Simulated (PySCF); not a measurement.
# One shape, several levels: SiBr2ClF (dibromochlorofluorosilane)

We compute a comparison of 6 runs (HF/STO-3G, SVWN5/6-31G, B2PLYP/def2-SVP, B3LYP/6-31G*, PBE0/def2-SVP, B3LYP/def2-TZVP) of SiBr2ClF (dibromochlorofluorosilane). Input form: a Python script.

Program for the calculation: PySCF 2.14.0.

### Step 1. The molecule

The species is SiBr2ClF (5 atoms), meant as a singlet with charge 0. SMILES: `F[Si](Cl)(Br)Br`. Geometry: relaxed at PBE0-D4/def2-TZVP.

Bond lengths: F1–Si2 1.577 Å, Si2–Cl3 2.018 Å, Si2–Br4 2.182 Å, Si2–Br5 2.182 Å. Angles: F1–Si2–Cl3 108.0°, F1–Si2–Br4 108.2°, F1–Si2–Br5 108.2°, Cl3–Si2–Br4 110.6°, Cl3–Si2–Br5 110.6°, Br4–Si2–Br5 111.1°.

### Step 2. Energy and forces at HF/STO-3G (run 1)

File job.py:

```python
import pyscf.grad
from pyscf import gto, scf

molecule = gto.M(
    atom='''
F      1.590960    -2.040148     1.806200
Si     0.064818    -0.120376     0.111872
Cl    -2.884667     1.171063     2.155233
Br    -1.260636    -2.127643    -3.236723
Br     2.583634     2.978019    -0.914627
''',
    basis='sto-3g',
    verbose=4,
    max_memory=1860,
    unit='bohr',
)

hf = scf.RHF(molecule)
hf.conv_tol = 1e-10
hf.kernel()
if not hf.converged:
    hf = hf.newton().run(hf.mo_coeff, hf.mo_occ)

e_tot = hf.e_tot
print('E(%s) = %.9f' % ('HF', e_tot))
grad = hf.Gradients().kernel()
hf.analyze()
```

On the command line:

```bash
$ OMP_NUM_THREADS=1 python job.py
```

The log of the run:

```text
PySCF version 2.14.0

[INPUT] num. atoms = 5
[INPUT] num. electrons = 110
[INPUT] charge = 0
[INPUT] spin (= nelec alpha-beta = 2S) = 0
[INPUT] symmetry False subgroup None
[INPUT] Mole.unit = bohr
[INPUT] Symbol           X                Y                Z      unit          X                Y                Z       unit  Magmom
[INPUT]  1 F      0.841899775485  -1.079599828504   0.955799878364 AA    1.590960000000  -2.040148000000   1.806200000000 Bohr   0.0
[INPUT]  2 Si     0.034300208457  -0.063700235942   0.059200112940 AA    0.064818000000  -0.120376000000   0.111872000000 Bohr   0.0
[INPUT]  3 Cl    -1.526500037493   0.619699852152   1.140500187823 AA   -2.884667000000   1.171063000000   2.155233000000 Bohr   0.0
[INPUT]  4 Br    -0.667099842465  -1.125900188573  -1.712800049661 AA   -1.260636000000  -2.127643000000  -3.236723000000 Bohr   0.0
[INPUT]  5 Br     1.367200234158   1.575899788487  -0.483999764892 AA    2.583634000000   2.978019000000  -0.914627000000 Bohr   0.0

[... 62 lines left out ...]
Two-electron Coulomb Energy =         3439.011078184915732
[... 7 lines left out ...]
MO #5   energy= -63.2201870638299  occ= 2
[... 5 lines left out ...]
MO #11  energy= -57.7678321531904  occ= 2
[... 5 lines left out ...]
MO #17  energy= -7.82682748602293  occ= 2
[... 5 lines left out ...]
MO #23  energy= -6.90853456589142  occ= 2
[... 5 lines left out ...]
MO #29  energy= -4.19480937628053  occ= 2
[... 5 lines left out ...]
MO #35  energy= -2.27237601939918  occ= 2
[... 5 lines left out ...]
MO #41  energy= -1.06502186255814  occ= 2
[... 5 lines left out ...]
MO #47  energy= -0.536036474382979 occ= 2
[... 5 lines left out ...]
MO #53  energy= -0.362250640650413 occ= 2
[... 5 lines left out ...]
MO #59  energy= 0.449895228317187  occ= 0
[... 28 lines left out ...]
pop of  3 Br 4s           1.94241
pop of  3 Br 2px          2.00000
pop of  3 Br 2py          2.00000
pop of  3 Br 2pz          2.00000
pop of  3 Br 3px          1.99989
pop of  3 Br 3py          1.99980
pop of  3 Br 3pz          1.99952
pop of  3 Br 4px          1.89783
pop of  3 Br 4py          1.79299
pop of  3 Br 4pz          1.52580
pop of  3 Br 3dxy         1.99994
pop of  3 Br 3dyz         1.99969
pop of  3 Br 3dz^2        1.99981
pop of  3 Br 3dxz         1.99984
pop of  3 Br 3dx2-y2      1.99997
pop of  4 Br 1s           2.00000
pop of  4 Br 2s           1.99998
pop of  4 Br 3s           1.99974
pop of  4 Br 4s           1.94240
pop of  4 Br 2px          2.00000
pop of  4 Br 2py          2.00000
pop of  4 Br 2pz          2.00000
pop of  4 Br 3px          1.99970
pop of  4 Br 3py          1.99959
pop of  4 Br 3pz          1.99992
pop of  4 Br 4px          1.69833
pop of  4 Br 4py          1.59405
pop of  4 Br 4pz          1.92423
pop of  4 Br 3dxy         1.99960
pop of  4 Br 3dyz         1.99990
pop of  4 Br 3dz^2        1.99989
pop of  4 Br 3dxz         1.99994
pop of  4 Br 3dx2-y2      1.99993
 ** Mulliken atomic charges  **
charge of    0F =     -0.22671
charge of    1Si =      0.82070
charge of    2Cl =     -0.27957
charge of    3Br =     -0.15722
charge of    4Br =     -0.15720
Dipole moment(X, Y, Z, Debye):  0.90248, -0.61282, -0.14586
```

Run time: 9.6 s. Hardware: 1 thread of Intel Xeon at 2.70GHz, shared host; peak memory 0.13 GiB.

### Step 3. Energy and forces at SVWN5/6-31G (run 2)

File run.py:

```python
# F[Si](Cl)(Br)Br
import pyscf.grad
from pyscf import gto, dft

mol = gto.M(
    atom='''
F    0.841900  -1.079600   0.955800
Si   0.034300  -0.063700   0.059200
Cl  -1.526500   0.619700   1.140500
Br  -0.667100  -1.125900  -1.712800
Br   1.367200   1.575900  -0.484000
''',
    basis='6-31g',
    verbose=3,
    spin=0,
    max_memory=1860,
)

mf = dft.RKS(mol)
mf.xc = 'svwn'
mf.grids.level = 5
mf.conv_tol = 1e-10
mf.kernel()
if not mf.converged:
    mf = mf.newton().run(mf.mo_coeff, mf.mo_occ)

e_tot = mf.e_tot
print('E = %.10f Eh' % e_tot)
grad = mf.Gradients().kernel()
mf.analyze()
```

On the command line:

```bash
$ OMP_NUM_THREADS=1 python run.py
```

The log of the run:

```text
converged SCF energy = -5986.76749477433
[... 10 lines left out ...]
MO #1   energy= -480.115615468755  occ= 2
[... 7 lines left out ...]
MO #9   energy= -55.6764970598214  occ= 2
[... 7 lines left out ...]
MO #17  energy= -7.04152443148083  occ= 2
[... 7 lines left out ...]
MO #25  energy= -6.26656280243971  occ= 2
[... 7 lines left out ...]
MO #33  energy= -2.47423320742903  occ= 2
[... 7 lines left out ...]
MO #41  energy= -0.833664739567059 occ= 2
[... 7 lines left out ...]
MO #49  energy= -0.380798614186073 occ= 2
[... 7 lines left out ...]
MO #57  energy= -0.0248149489807992 occ= 0
[... 7 lines left out ...]
MO #65  energy= 0.251858657699422  occ= 0
[... 7 lines left out ...]
MO #73  energy= 0.447503132163446  occ= 0
[... 7 lines left out ...]
MO #81  energy= 3.65553729196353   occ= 0
[... 7 lines left out ...]
MO #89  energy= 3.67990054211167   occ= 0
[... 6 lines left out ...]
Dipole moment(X, Y, Z, Debye): -0.14917,  0.45257, -0.74718
```

Wall time 40 s (1 thread of Intel Xeon at 2.70GHz, shared host); peak memory 0.5 GiB.

Run 3 isn't shown in full; the table further down has it.

### Step 4. Energy and gradient at B3LYP/6-31G(d) (spherical functions) (run 4)

File input.xyz:

```xyz
5

F      0.841900    -1.079600     0.955800
Si     0.034300    -0.063700     0.059200
Cl    -1.526500     0.619700     1.140500
Br    -0.667100    -1.125900    -1.712800
Br     1.367200     1.575900    -0.484000
```

File job.py:

```python
import pyscf.grad
from pyscf import gto, dft

mol = gto.M(
    atom='input.xyz',
    spin=0,
    max_memory=1860,
    verbose=3,
    basis='6-31g*',
)

myscf = dft.RKS(mol, xc='b3lyp')
myscf.conv_tol = 1e-10
myscf.grids.level = 5
myscf.kernel()
if not myscf.converged:
    myscf = myscf.newton().run(myscf.mo_coeff, myscf.mo_occ)

e_tot = myscf.e_tot
print('E(%s) = %.9f' % ('B3LYP', e_tot))
grad = myscf.Gradients().kernel()
dip = myscf.dip_moment()
pop, q = myscf.mulliken_pop()
```

On the command line:

```bash
$ OMP_NUM_THREADS=1 python job.py
```

The log of the run:

```text
converged SCF energy = -5997.47379604525
[... 9 lines left out ...]
Dipole moment(X, Y, Z, Debye): -0.08240,  0.24491, -0.40108
[... 81 lines left out ...]
pop of  3 Br 5dxz         0.03299
pop of  3 Br 5dx2-y2      0.02871
pop of  4 Br 1s           1.99997
pop of  4 Br 2s           1.99945
pop of  4 Br 3s           1.99901
pop of  4 Br 4s           1.64046
pop of  4 Br 5s           0.29861
pop of  4 Br 2px          1.99975
pop of  4 Br 2py          1.99974
pop of  4 Br 2pz          1.99978
pop of  4 Br 3px          1.99519
pop of  4 Br 3py          1.99487
pop of  4 Br 3pz          1.99584
pop of  4 Br 4px          1.27300
pop of  4 Br 4py          1.23072
pop of  4 Br 4pz          1.36879
pop of  4 Br 5px          0.42464
pop of  4 Br 5py          0.39025
pop of  4 Br 5pz          0.51633
pop of  4 Br 3dxy         1.38898
pop of  4 Br 3dyz         1.38912
pop of  4 Br 3dz^2        1.38948
pop of  4 Br 3dxz         1.38936
pop of  4 Br 3dx2-y2      1.38860
pop of  4 Br 4dxy         0.58370
pop of  4 Br 4dyz         0.58380
pop of  4 Br 4dz^2        0.58355
pop of  4 Br 4dxz         0.58370
pop of  4 Br 4dx2-y2      0.58414
pop of  4 Br 5dxy         0.03870
pop of  4 Br 5dyz         0.03123
pop of  4 Br 5dz^2        0.03062
pop of  4 Br 5dxz         0.02995
pop of  4 Br 5dx2-y2      0.03194
 ** Mulliken atomic charges  **
charge of    0F =     -0.32132
charge of    1Si =      0.78379
charge of    2Cl =     -0.15594
charge of    3Br =     -0.15329
charge of    4Br =     -0.15325
```

Run time: 91 s. Hardware: 1 thread of Intel Xeon at 2.70GHz, shared host; peak memory 1.2 GiB.

Run 5 isn't shown in full; the table further down has it.

### Step 5. Energy and forces at B3LYP/def2-TZVP (run 6)

File job.py:

```python
import pyscf.grad
from pyscf import gto, dft

system = gto.M(
    atom='''
F    0.841900  -1.079600   0.955800
Si   0.034300  -0.063700   0.059200
Cl  -1.526500   0.619700   1.140500
Br  -0.667100  -1.125900  -1.712800
Br   1.367200   1.575900  -0.484000
''',
    basis='def2-tzvp',
    spin=0,
    max_memory=1860,
    verbose=3,
)

ks = dft.RKS(system)
ks.xc = 'b3lyp'
ks.grids.level = 5
ks.conv_tol = 1e-10
ks.kernel()
if not ks.converged:
    ks = ks.newton().run(ks.mo_coeff, ks.mo_occ)

e_tot = ks.e_tot
print('Final energy', e_tot)
grad = ks.Gradients().kernel()
ks.analyze()
```

On the command line:

```bash
$ OMP_NUM_THREADS=1 python job.py
```

The log of the run:

```text
converged SCF energy = -5998.21957821753
[... 23 lines left out ...]
MO #14  energy= -9.48353112659011  occ= 2
[... 16 lines left out ...]
MO #31  energy= -2.66408123423596  occ= 2
[... 16 lines left out ...]
MO #48  energy= -0.418472550760726 occ= 2
[... 16 lines left out ...]
MO #65  energy= 0.168400909613182  occ= 0
[... 16 lines left out ...]
MO #82  energy= 0.436138578677825  occ= 0
[... 16 lines left out ...]
MO #99  energy= 0.915821147881919  occ= 0
[... 16 lines left out ...]
MO #116 energy= 1.35438211666145   occ= 0
[... 16 lines left out ...]
MO #133 energy= 1.60408421676045   occ= 0
[... 16 lines left out ...]
MO #150 energy= 2.07412250224342   occ= 0
[... 16 lines left out ...]
MO #167 energy= 3.68307739848513   occ= 0
[... 16 lines left out ...]
MO #184 energy= 6.84482474085977   occ= 0
[... 16 lines left out ...]
MO #201 energy= 56.8648958174355   occ= 0
[... 6 lines left out ...]
Dipole moment(X, Y, Z, Debye): -0.25487,  0.38762, -0.42938
```

It took 5.8 min on 1 thread of Intel Xeon at 2.70GHz, shared host; peak memory 1.7 GiB.

### Step 6. The series

| run | level | integration grid | task | frozen core orbitals | energy (Eh) | dipole moment (D) | HOMO energy (eV) | LUMO energy (eV) | wall time |
| --- | --- | --- | --- | --- | --- | --- | --- | --- | --- |
| 1 | HF/STO-3G | – | gradient | – | -5927.728852 | 1.10 | -9.50 | 6.15 | 9.6 s |
| 2 | SVWN5/6-31G | 5 | gradient | – | -5986.767495 | 0.89 | -8.06 | -3.01 | 40 s |
| 3 | B2PLYP/def2-SVP | 5 | energy | 29 | -5995.972329 | 0.66 | -9.90 | 0.75 | 33 s |
| 4 | B3LYP/6-31G* (spherical functions) | 5 | gradient | – | -5997.473796 | 0.48 | -8.64 | -1.33 | 91 s |
| 5 | PBE0/def2-SVP | 5 | gradient | – | -5996.155069 | 0.60 | -8.85 | -0.75 | 48 s |
| 6 | B3LYP/def2-TZVP | 5 | gradient | – | -5998.219578 | 0.63 | -8.64 | -1.22 | 5.8 min |

### Step 7. Results

| quantity | value |
| --- | --- |
| run 6: total energy | -5998.21958 Eh |
| run 6: dipole moment | 0.63 D |
| run 6: HOMO energy | -8.64 eV |
| run 6: LUMO energy | -1.22 eV |
| run 6: HOMO–LUMO gap | 7.41 eV |
| run 6: largest force on an atom | 0.320 eV/Å |

In words: The dipole moment runs from 0.48 D (B3LYP/6-31G*) to 1.10 D (HF/STO-3G). The two ends differ in method and basis. The HOMO–LUMO gap runs from 5.05 eV (SVWN5/6-31G) to 15.65 eV (HF/STO-3G). Totals of different functionals can't be ranked against each other. In run 1 the basis is minimal, so dipoles, gaps and forces are rough. All runs together took 9.5 min, the longest 5.8 min.
